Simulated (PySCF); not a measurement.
**CSeS (SMILES S=C=[Se]): levels of theory compared**

Wanted: a comparison of 5 runs (HF/3-21G, TPSSh/3-21G, B3LYP/6-31G, PBE0/def2-SVP, wB97X/6-31G**) of CSeS. 

The calculation is run with PySCF 2.14.0.

### 1 The structure to begin with

CSeS: 3 atoms, total charge 0, spin state singlet. SMILES: `S=C=[Se]`. The coordinates come from a PBE0-D4/def2-TZVP relaxation.

Bond lengths: S1–C2 1.545 Å, C2–Se3 1.692 Å. Angles: S1–C2–Se3 180.0°.

### 2 Energy and gradient at HF/3-21G (run 1)

Input file job.py:

```python
# S=C=[Se]
import pyscf.grad
from pyscf import gto

mol = gto.Mole()
mol.atom = '''
S        1.140390      -0.992250       0.505660
C        0.035180      -0.030610       0.015600
Se      -1.175570       1.022860      -0.521270
'''
mol.verbose = 3
mol.basis = '3-21g'
mol.spin = 0
mol.max_memory = 1860
mol.build()

myscf = mol.RHF()
myscf.conv_tol = 1e-10
myscf.kernel()
if not myscf.converged:
    myscf = myscf.newton().run(myscf.mo_coeff, myscf.mo_occ)

e_final = myscf.e_tot
print('E = %.10f Eh' % e_final)
grad = myscf.Gradients().kernel()
myscf.analyze()
```

Launch:

```
$ OMP_NUM_THREADS=1 python job.py
```

The log of the run:

```text
converged SCF energy = -2821.67175715802
E = -2821.6717571580 Eh
--------------- RHF gradients ---------------
         x                y                z
0 S    -0.0238313077     0.0207355498    -0.0105674364
1 C     0.0126654560    -0.0110201739     0.0056166662
2 Se     0.0111658516    -0.0097153760     0.0049507702
----------------------------------------------
**** MO energy ****
MO #1   energy= -457.990597137526  occ= 2
MO #2   energy= -91.3587077874351  occ= 2
MO #3   energy= -60.4070327261564  occ= 2
MO #4   energy= -53.910893103317   occ= 2
MO #5   energy= -53.9093895615339  occ= 2
MO #6   energy= -53.9093895615338  occ= 2
MO #7   energy= -11.3539870231968  occ= 2
MO #8   energy= -8.95947180778535  occ= 2
MO #9   energy= -8.89342771161785  occ= 2
MO #10  energy= -6.63508085350242  occ= 2
MO #11  energy= -6.63016520469074  occ= 2
MO #12  energy= -6.63016520469071  occ= 2
MO #13  energy= -6.60234717322351  occ= 2
MO #14  energy= -6.59325593372553  occ= 2
MO #15  energy= -6.59325593372547  occ= 2
MO #16  energy= -2.57442793324777  occ= 2
MO #17  energy= -2.56917791206479  occ= 2
MO #18  energy= -2.56917791206478  occ= 2
MO #19  energy= -2.55995083434004  occ= 2
MO #20  energy= -2.55995083434002  occ= 2
MO #21  energy= -1.14558394770837  occ= 2
MO #22  energy= -0.993559415656554 occ= 2
MO #23  energy= -0.662113960900635 occ= 2
MO #24  energy= -0.555753153905912 occ= 2
MO #25  energy= -0.519253714900212 occ= 2
MO #26  energy= -0.519253714900133 occ= 2
MO #27  energy= -0.349688793939372 occ= 2
MO #28  energy= -0.349688793938774 occ= 2
MO #29  energy= 0.0481722047061311 occ= 0
MO #30  energy= 0.0481722047116704 occ= 0
MO #31  energy= 0.196382298045668  occ= 0
MO #32  energy= 0.295740467508319  occ= 0
MO #33  energy= 0.486826638758999  occ= 0
MO #34  energy= 0.628002072329462  occ= 0
MO #35  energy= 0.665157618605022  occ= 0
MO #36  energy= 0.665157618605222  occ= 0
MO #37  energy= 0.68138556637388   occ= 0
MO #38  energy= 0.72589875768156   occ= 0
MO #39  energy= 0.725898757683714  occ= 0
MO #40  energy= 0.94469196050996   occ= 0
MO #41  energy= 0.983356518427464  occ= 0
MO #42  energy= 0.983356518428257  occ= 0
MO #43  energy= 1.37209893067294   occ= 0
MO #44  energy= 1.69065674133291   occ= 0
 ** Mulliken atomic charges  **
charge of    0S =      0.06171
charge of    1C =     -0.15346
charge of    2Se =      0.09175
Dipole moment(X, Y, Z, Debye): -0.25540,  0.22222, -0.11325
```

It took 3.3 s on 1 thread of Intel Xeon at 2.50GHz (Skylake/Cascade Lake), shared host; peak memory 0.12 GiB.

### 3 Energy and forces at TPSSh/3-21G (run 2)

Input file mol.xyz:

```xyz
3
CSSe
S      1.140390    -0.992250     0.505660
C      0.035180    -0.030610     0.015600
Se    -1.175570     1.022860    -0.521270
```

Input file calc.py:

```python
# S=C=[Se]
from pyscf import gto, dft

system = gto.M(
    atom='mol.xyz',
    max_memory=1860,
    verbose=4,
    basis='3-21g',
)

mf = dft.RKS(system)
mf.xc = 'tpssh'
mf.grids.level = 5
mf.conv_tol = 1e-10
mf.kernel()
if not mf.converged:
    mf = mf.newton().run(mf.mo_coeff, mf.mo_occ)

energy = mf.e_tot
print('E(%s) = %.9f' % ('TPSSH', energy))
grad = mf.nuc_grad_method().kernel()
mf.analyze()
```

Launch:

```
$ OMP_NUM_THREADS=1 python calc.py
```

The log of the run:

```text
PySCF version 2.14.0

[INPUT] num. atoms = 3
[INPUT] num. electrons = 56
[INPUT] charge = 0
[INPUT] spin (= nelec alpha-beta = 2S) = 0
[INPUT] symmetry False subgroup None
[INPUT] Mole.unit = angstrom
[INPUT] Symbol           X                Y                Z      unit          X                Y                Z       unit  Magmom
[INPUT]  1 S      1.140390000000  -0.992250000000   0.505660000000 AA    2.155024775193  -1.875080747100   0.955558912148 Bohr   0.0
[INPUT]  2 C      0.035180000000  -0.030610000000   0.015600000000 AA    0.066480565062  -0.057844516673   0.029479727543 Bohr   0.0
[INPUT]  3 Se    -1.175570000000   1.022860000000  -0.521270000000 AA   -2.221505340255   1.932925263773  -0.985057536952 Bohr   0.0

[... 70 lines left out ...]
Total Energy =                       -2824.199130318568677
[... 8 lines left out ...]
MO #2   energy= -88.131526653647   occ= 2
[... 6 lines left out ...]
MO #9   energy= -7.70578258776556  occ= 2
[... 6 lines left out ...]
MO #16  energy= -1.95434763756661  occ= 2
[... 6 lines left out ...]
MO #23  energy= -0.484998888351945 occ= 2
[... 6 lines left out ...]
MO #30  energy= -0.0821503292325724 occ= 0
[... 6 lines left out ...]
MO #37  energy= 0.485845370257693  occ= 0
[... 6 lines left out ...]
MO #44  energy= 1.46286199459487   occ= 0
[... 50 lines left out ...]
Dipole moment(X, Y, Z, Debye): -0.33676,  0.29302, -0.14933
```

It took 16 s on 1 thread of Intel Xeon at 2.50GHz (Skylake/Cascade Lake), shared host; peak memory 0.47 GiB.

### 4 Energy and forces at B3LYP/6-31G (run 3)

Input file geometry.xyz:

```xyz
3

S      1.140390    -0.992250     0.505660
C      0.035180    -0.030610     0.015600
Se    -1.175570     1.022860    -0.521270
```

Input file calc.py:

```python
import pyscf.grad
from pyscf import gto, dft

mol = gto.M(
    atom='geometry.xyz',
    verbose=4,
    charge=0,
    max_memory=1860,
    basis='6-31g',
)

mf = dft.RKS(mol, xc='b3lyp')
mf.conv_tol = 1e-10
mf.grids.level = 5
mf.kernel()
if not mf.converged:
    mf = mf.newton().run(mf.mo_coeff, mf.mo_occ)

e_final = mf.e_tot
print('E = %.10f Eh' % e_final)
grad = mf.Gradients().kernel()
dip = mf.dip_moment()
pop, q = mf.mulliken_pop()
```

Launch:

```
$ OMP_NUM_THREADS=1 python calc.py
```

The log of the run:

```text
PySCF version 2.14.0

[INPUT] num. atoms = 3
[INPUT] num. electrons = 56
[INPUT] charge = 0
[INPUT] spin (= nelec alpha-beta = 2S) = 0
[INPUT] symmetry False subgroup None
[INPUT] Mole.unit = angstrom
[INPUT] Symbol           X                Y                Z      unit          X                Y                Z       unit  Magmom
[INPUT]  1 S      1.140390000000  -0.992250000000   0.505660000000 AA    2.155024775193  -1.875080747100   0.955558912148 Bohr   0.0
[INPUT]  2 C      0.035180000000  -0.030610000000   0.015600000000 AA    0.066480565062  -0.057844516673   0.029479727543 Bohr   0.0
[INPUT]  3 Se    -1.175570000000   1.022860000000  -0.521270000000 AA   -2.221505340255   1.932925263773  -0.985057536952 Bohr   0.0

[... 60 lines left out ...]
converged SCF energy = -2837.45989114469
[... 11 lines left out ...]
Dipole moment(X, Y, Z, Debye): -0.13309,  0.11580, -0.05902
[... 53 lines left out ...]
charge of    2Se =      0.19208
```

Wall time 21 s (1 thread of Intel Xeon at 2.50GHz (Skylake/Cascade Lake), shared host); peak memory 0.51 GiB.

Run 4 isn't shown in full; the table further down has it.

### 5 Energy and forces at wB97X/6-31G(d,p) (spherical functions) (run 5)

Input file run.py:

```python
import pyscf.grad
from pyscf import gto, dft

mol = gto.Mole()
mol.atom = [
    ('S', (1.140390, -0.992250, 0.505660)),
    ('C', (0.035180, -0.030610, 0.015600)),
    ('Se', (-1.175570, 1.022860, -0.521270)),
]
mol.verbose = 3
mol.charge = 0
mol.max_memory = 1860
mol.basis = '6-31g**'
mol.build()

mf = dft.RKS(mol)
mf.xc = 'wb97x'
mf.conv_tol = 1e-10
mf.grids.level = 5
mf.kernel()
if not mf.converged:
    mf = mf.newton().run(mf.mo_coeff, mf.mo_occ)

e_tot = mf.e_tot
print('E = %.10f Eh' % e_tot)
grad = mf.Gradients().kernel()
mf.analyze()
```

Launch:

```
$ OMP_NUM_THREADS=1 python run.py
```

The log of the run:

```text
converged SCF energy = -2837.52891957453
[... 15 lines left out ...]
MO #8   energy= -8.0679662119789   occ= 2
[... 7 lines left out ...]
MO #16  energy= -2.24337312631411  occ= 2
[... 7 lines left out ...]
MO #24  energy= -0.521369387249805 occ= 2
[... 7 lines left out ...]
MO #32  energy= 0.207693800997162  occ= 0
[... 7 lines left out ...]
MO #40  energy= 0.608401637508479  occ= 0
[... 7 lines left out ...]
MO #48  energy= 0.850865126537341  occ= 0
[... 7 lines left out ...]
MO #56  energy= 1.7423765634276    occ= 0
[... 7 lines left out ...]
MO #64  energy= 4.53015905145427   occ= 0
[... 4 lines left out ...]
Dipole moment(X, Y, Z, Debye): -0.05487,  0.04773, -0.02433
```

Run time: 54 s. Hardware: 1 thread of Intel Xeon at 2.50GHz (Skylake/Cascade Lake), shared host; peak memory 0.64 GiB.

### 6 All runs side by side

| run | level | integration grid | energy (Eh) | dipole moment (D) | HOMO energy (eV) | LUMO energy (eV) | wall time |
| --- | --- | --- | --- | --- | --- | --- | --- |
| 1 | HF/3-21G | – | -2821.671757 | 0.36 | -9.52 | 1.31 | 3.3 s |
| 2 | TPSSh/3-21G | 5 | -2824.199130 | 0.47 | -6.92 | -2.24 | 16 s |
| 3 | B3LYP/6-31G | 5 | -2837.459891 | 0.19 | -7.29 | -2.09 | 21 s |
| 4 | PBE0/def2-SVP | 5 | -2836.926851 | 0.07 | -7.44 | -1.95 | 17 s |
| 5 | wB97X/6-31G** (spherical functions) | 5 | -2837.528920 | 0.08 | -9.49 | 0.02 | 54 s |

### 7 Summary of results

```
                       quantity           value
            run 5: total energy  -2837.52892 Eh
           run 5: dipole moment          0.08 D
             run 5: HOMO energy        -9.49 eV
             run 5: LUMO energy         0.02 eV
           run 5: HOMO–LUMO gap         9.51 eV
run 5: largest force on an atom      0.294 eV/Å
```

In words: The dipole moment (its size) runs from 0.07 D (PBE0/def2-SVP) to 0.47 D (TPSSh/3-21G). The two ends differ in method and basis. The HOMO–LUMO gap runs from 4.69 eV (TPSSh/3-21G) to 10.83 eV (HF/3-21G). Exact exchange widens orbital gaps. Totals of different functionals can't be ranked against each other. All runs together took 1.9 min, the longest 54 s.
